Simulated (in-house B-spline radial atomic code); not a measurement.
**Kr: binding energies from hole states**

How much more does a second hole in Kr cost because of the first?

Method: Dirac-Coulomb relativistic LDA (MacDonald-Vosko exchange, VWN5), spherical fractional occupations, Fermi nucleus, basis-set limit. Code: in-house B-spline radial atomic code version 1.

## 1. The atom as given

| Item | Value |
| --- | --- |
| element | krypton (Z = 36) |
| charge | 0 |
| electrons | 36 |
| configuration | [Ar] 3d10 4s2 4p6 |
| Hamiltonian | Dirac-Coulomb |
| nucleus | Fermi, rms radius 4.188 fm |

Outer shells as boxes (Hund's rule):

[Ar] 3d10 4s2 4p6
```
[Ar] core
3d [↑↓][↑↓][↑↓][↑↓][↑↓]
4s [↑↓]
4p [↑↓][↑↓][↑↓]
```

Settings of the run:

```ini
Z = 36
electrons = 36.0
configuration = [Ar] 3d10 4s2 4p6
hamiltonian = dirac
method = lda_x_rel,vwn
spin_polarised = False
nucleus = fermi
rms_radius = 4.1884
mass_number = 84
atomic_mass = 83.91149772708
speed_of_light = 137.035999084
```

This reference run was done before. Its total energy is -2784.175638 hartree, and its levels are (the highest eight at most):

| orbital | occupation | energy (eV) | <r> (bohr) |
| --- | --- | --- | --- |
| 3s1/2 | 2 | -262.29 | 0.5320 |
| 3p1/2 | 2 | -199.93 | 0.5346 |
| 3p3/2 | 4 | -192.05 | 0.5452 |
| 3d3/2 | 4 | -82.509 | 0.5541 |
| 3d5/2 | 6 | -81.207 | 0.5580 |
| 4s1/2 | 2 | -23.167 | 1.570 |
| 4p1/2 | 2 | -9.832 | 1.912 |
| 4p3/2 | 4 | -9.182 | 1.961 |

Single holes known from earlier runs (ΔSCF): 1s 14314.4 eV, 3p1/2 212.72 eV, 3p3/2 204.65 eV, 3d3/2 95.054 eV, 3d5/2 93.686 eV, 4p1/2 14.932 eV.

## 2. The 3p3/2 and 3p1/2 holes

In configurations, a minus sign after the shell means j = l − 1/2 and a plus sign j = l + 1/2; the count of electrons follows.

Changes to the settings of step 1:

```diff
@@ -1,4 +1,4 @@
 Z = 36
-electrons = 36.0
-configuration = [Ar] 3d10 4s2 4p6
+electrons = 34.0
+configuration = 1s2 2s2 2p6 3s2 3p-1 3p+3 3d10 4s2 4p6
 hamiltonian = dirac
```

The program writes no log. Results of the run, from its result record (rounded, main fields):

```text
{
  "status": "converged",
  "scf [iteration, energy, orbital gradient]": [
    [1, -2763.37101879, 0.349],
    [2, -2765.37781749, 0.329],
    [3, -2767.78466419, 0.0467],
    [4, -2767.83799184, 0.0108],
    [5, -2767.8408171, 0.00494],
    [6, -2767.84135079, 0.00105],
    [7, -2767.84137268, 0.000102],
    [8, -2767.84137282, 9.62e-06],
    [9, -2767.84137283, 1.37e-07]
  ],
  "energy [hartree]": {"total": -2767.84137283, "kinetic": 2835.73122563, "nuclear": -6630.90306623, "coulomb": 1114.95291544, "xc": -87.6224476695},
  "qed [hartree]": {"self_energy": 1.05006, "uehling": -0.1081617, "wichmann_kroll": 0.001224398},
  "recoil [hartree]": 0.01315074,
  "orbitals [hartree, bohr; first row names the columns]": [
    ["name", "occ", "eps", "<r>"],
    ["1s1/2", 2.0, -520.1244, 0.04162],
    ["2s1/2", 2.0, -70.567756, 0.18364],
    ["2p1/2", 2.0, -64.158701, 0.15743],
    ["2p3/2", 4.0, -62.188393, 0.1614],
    ["3s1/2", 2.0, -11.636772, 0.52333],
    ["3p1/2", 1.0, -9.3432146, 0.5227],
    ["3p3/2", 3.0, -9.039264, 0.53243],
    ["3d3/2", 4.0, -5.0027398, 0.52553],
    ["3d5/2", 6.0, -4.9503922, 0.52883],
    ["4s1/2", 2.0, -1.923563, 1.406],
    ["4p1/2", 2.0, -1.3375143, 1.578],
    ["4p3/2", 4.0, -1.2998996, 1.6069]
  ],
  "sum_r [bohr^k]": {"-1": 184.1924, "1": 22.24836, "2": 27.64108},
  "energy_minus_base [hartree]": 16.334265
}
```

Wall time 0.82 s (1 thread, shared host).

energy_minus_base is the energy less that of the reference run.

## 3. The 3d3/2 and 4p1/2 holes

Changes to the settings of step 2:

```diff
@@ -2,3 +2,3 @@
 electrons = 34.0
-configuration = 1s2 2s2 2p6 3s2 3p-1 3p+3 3d10 4s2 4p6
+configuration = 1s2 2s2 2p6 3s2 3p6 3d-3 3d+6 4s2 4p-1 4p+4
 hamiltonian = dirac
```

Results of the run:

```text
{
  "status": "converged",
  "scf [iteration, energy, orbital gradient]": [
    [1, -2776.97346255, 0.263],
    [2, -2778.22931755, 0.26],
    [3, -2779.6261398, 0.0303],
    [4, -2779.65087705, 0.00881],
    [5, -2779.65271814, 0.00348],
    [6, -2779.65297894, 0.000541],
    [7, -2779.65298639, 0.000192],
    [8, -2779.65298698, 7.15e-06],
    [9, -2779.65298698, 1.13e-07]
  ],
  "energy [hartree]": {"total": -2779.65298698, "kinetic": 2848.07223733, "nuclear": -6671.66298516, "coulomb": 1132.54993498, "xc": -88.612174132},
  "qed [hartree]": {"self_energy": 1.049723, "uehling": -0.1080868, "wichmann_kroll": 0.001223589},
  "recoil [hartree]": 0.01317333,
  "orbitals [hartree, bohr; first row names the columns]": [
    ["name", "occ", "eps", "<r>"],
    ["1s1/2", 2.0, -519.04505, 0.041626],
    ["2s1/2", 2.0, -69.863132, 0.18377],
    ["2p1/2", 2.0, -63.404134, 0.15763],
    ["2p3/2", 4.0, -61.441212, 0.16161],
    ["3s1/2", 2.0, -11.104556, 0.52744],
    ["3p1/2", 2.0, -8.8103481, 0.52831],
    ["3p3/2", 4.0, -8.513116, 0.53843],
    ["3d3/2", 3.0, -4.4912732, 0.53746],
    ["3d5/2", 6.0, -4.4408805, 0.54103],
    ["4s1/2", 2.0, -1.8139212, 1.4504],
    ["4p1/2", 1.0, -1.253464, 1.6419],
    ["4p3/2", 4.0, -1.2196443, 1.6719]
  ],
  "sum_r [bohr^k]": {"-1": 185.3246, "1": 21.76643, "2": 26.82024},
  "energy_minus_base [hartree]": 4.5226508
}
```

Run time: 0.83 s. Hardware: 1 thread, shared host.

## 4. The 3p3/2 and 3p3/2 holes

Changes to the settings of step 3:

```diff
@@ -2,3 +2,3 @@
 electrons = 34.0
-configuration = 1s2 2s2 2p6 3s2 3p6 3d-3 3d+6 4s2 4p-1 4p+4
+configuration = 1s2 2s2 2p6 3s2 3p-2 3p+2 3d10 4s2 4p6
 hamiltonian = dirac
```

Results of the run:

```text
{
  "status": "converged",
  "scf [iteration, energy, orbital gradient]": [
    [1, -2763.70311626, 0.342],
    [2, -2765.70121413, 0.327],
    [3, -2768.08885373, 0.0466],
    [4, -2768.14179831, 0.0108],
    [5, -2768.14463056, 0.00489],
    [6, -2768.14516313, 0.00104],
    [7, -2768.14518496, 9.95e-05],
    [8, -2768.14518511, 9.46e-06],
    [9, -2768.14518511, 1.34e-07]
  ],
  "energy [hartree]": {"total": -2768.14518511, "kinetic": 2836.66844015, "nuclear": -6632.47809233, "coulomb": 1115.31048496, "xc": -87.6460178929},
  "qed [hartree]": {"self_energy": 1.049405, "uehling": -0.1081704, "wichmann_kroll": 0.001224505},
  "recoil [hartree]": 0.01314458,
  "orbitals [hartree, bohr; first row names the columns]": [
    ["name", "occ", "eps", "<r>"],
    ["1s1/2", 2.0, -520.08963, 0.04162],
    ["2s1/2", 2.0, -70.54892, 0.18364],
    ["2p1/2", 2.0, -64.138856, 0.15743],
    ["2p3/2", 4.0, -62.168785, 0.16141],
    ["3s1/2", 2.0, -11.629426, 0.52346],
    ["3p1/2", 2.0, -9.335628, 0.52287],
    ["3p3/2", 2.0, -9.031954, 0.53261],
    ["3d3/2", 4.0, -4.9948448, 0.52588],
    ["3d5/2", 6.0, -4.9425786, 0.52919],
    ["4s1/2", 2.0, -1.9231738, 1.4063],
    ["4p1/2", 2.0, -1.3372088, 1.5784],
    ["4p3/2", 4.0, -1.2996098, 1.6073]
  ],
  "sum_r [bohr^k]": {"-1": 184.2361, "1": 22.24616, "2": 27.64567},
  "energy_minus_base [hartree]": 16.0304527
}
```

Wall time 0.82 s (1 thread, shared host).

## 5. The 3d5/2 and 4p1/2 holes

Changes to the settings of step 4:

```diff
@@ -2,3 +2,3 @@
 electrons = 34.0
-configuration = 1s2 2s2 2p6 3s2 3p-2 3p+2 3d10 4s2 4p6
+configuration = 1s2 2s2 2p6 3s2 3p6 3d-4 3d+5 4s2 4p-1 4p+4
 hamiltonian = dirac
```

Results of the run:

```text
{
  "status": "converged",
  "scf [iteration, energy, orbital gradient]": [
    [1, -2777.0309564, 0.263],
    [2, -2778.28535389, 0.259],
    [3, -2779.67656788, 0.0303],
    [4, -2779.70125284, 0.00881],
    [5, -2779.70309491, 0.00348],
    [6, -2779.70335583, 0.000538],
    [7, -2779.70336327, 0.00019],
    [8, -2779.70336387, 7.19e-06],
    [9, -2779.70336387, 1.1e-07]
  ],
  "energy [hartree]": {"total": -2779.70336387, "kinetic": 2848.2222978, "nuclear": -6671.98277379, "coulomb": 1132.67658843, "xc": -88.6194763028},
  "qed [hartree]": {"self_energy": 1.049559, "uehling": -0.1080861, "wichmann_kroll": 0.00122358},
  "recoil [hartree]": 0.01317346,
  "orbitals [hartree, bohr; first row names the columns]": [
    ["name", "occ", "eps", "<r>"],
    ["1s1/2", 2.0, -519.03594, 0.041626],
    ["2s1/2", 2.0, -69.855447, 0.18378],
    ["2p1/2", 2.0, -63.395986, 0.15763],
    ["2p3/2", 4.0, -61.433127, 0.16161],
    ["3s1/2", 2.0, -11.102245, 0.52748],
    ["3p1/2", 2.0, -8.8079753, 0.52837],
    ["3p3/2", 4.0, -8.5108268, 0.5385],
    ["3d3/2", 4.0, -4.4887335, 0.53759],
    ["3d5/2", 5.0, -4.4383724, 0.54116],
    ["4s1/2", 2.0, -1.8137668, 1.4506],
    ["4p1/2", 1.0, -1.2533492, 1.6421],
    ["4p3/2", 4.0, -1.2195354, 1.672]
  ],
  "sum_r [bohr^k]": {"-1": 185.3335, "1": 21.76558, "2": 26.82163},
  "energy_minus_base [hartree]": 4.47227392
}
```

Wall time 0.83 s (1 thread, shared host).

## 6. The 1s and 1s holes

Changes to the settings of step 5:

```diff
@@ -2,3 +2,3 @@
 electrons = 34.0
-configuration = 1s2 2s2 2p6 3s2 3p6 3d-4 3d+5 4s2 4p-1 4p+4
+configuration = 2s2 2p6 3s2 3p6 3d10 4s2 4p6
 hamiltonian = dirac
```

Results of the run:

```text
{
  "status": "converged",
  "scf [iteration, energy, orbital gradient]": [
    [1, -1701.32575969, 1.51],
    [2, -1707.8994213, 0.669],
    [3, -1715.14547182, 0.0836],
    [4, -1715.26650283, 0.0278],
    [5, -1715.26951695, 0.0044],
    [6, -1715.26993811, 0.00218],
    [7, -1715.27006462, 0.000269],
    [8, -1715.27006634, 9.06e-06],
    [9, -1715.27006635, 7.63e-08]
  ],
  "energy [hartree]": {"total": -1715.27006635, "kinetic": 1747.89257074, "nuclear": -4402.71188433, "coulomb": 1013.62474478, "xc": -74.0754975337},
  "qed [hartree]": {"self_energy": 0.1501112, "uehling": -0.01326437, "wichmann_kroll": 0.000150385},
  "recoil [hartree]": 0.009313876,
  "orbitals [hartree, bohr; first row names the columns]": [
    ["name", "occ", "eps", "<r>"],
    ["2s1/2", 2.0, -76.774691, 0.17664],
    ["2p1/2", 2.0, -72.027967, 0.14883],
    ["2p3/2", 4.0, -69.683656, 0.15278],
    ["3s1/2", 2.0, -12.295016, 0.5031],
    ["3p1/2", 2.0, -10.114691, 0.49462],
    ["3p3/2", 4.0, -9.7550516, 0.50456],
    ["3d3/2", 4.0, -5.3406224, 0.49451],
    ["3d5/2", 6.0, -5.2728254, 0.49818],
    ["4s1/2", 2.0, -1.9599697, 1.375],
    ["4p1/2", 2.0, -1.377137, 1.5289],
    ["4p3/2", 4.0, -1.3354695, 1.5591]
  ],
  "sum_r [bohr^k]": {"-1": 122.2976, "1": 22.28726, "2": 26.42578},
  "energy_minus_base [hartree]": 1068.90557
}
```

Run time: 0.8 s. Hardware: 1 thread, shared host.

## 7. Results

| two holes | ΔSCF (eV) | less the two single holes (eV) |
| --- | --- | --- |
| 3p3/2 and 3p1/2 | 444.48 | 27.10 |
| 3d3/2 and 4p1/2 | 123.07 | 13.08 |
| 3p3/2 and 3p3/2 | 436.21 | 26.91 |
| 3d5/2 and 4p1/2 | 121.70 | 13.08 |
| 1s and 1s | 29086.4 | 457.51 |

Two holes cost more than the sum of each, because the second electron leaves a more charged ion. The excess runs from 13.1 eV (3d5/2 and 4p1/2) to 457.5 eV (1s and 1s); it tends to be largest where both holes are compact. Values are for the free atom, measured from the vacuum level.
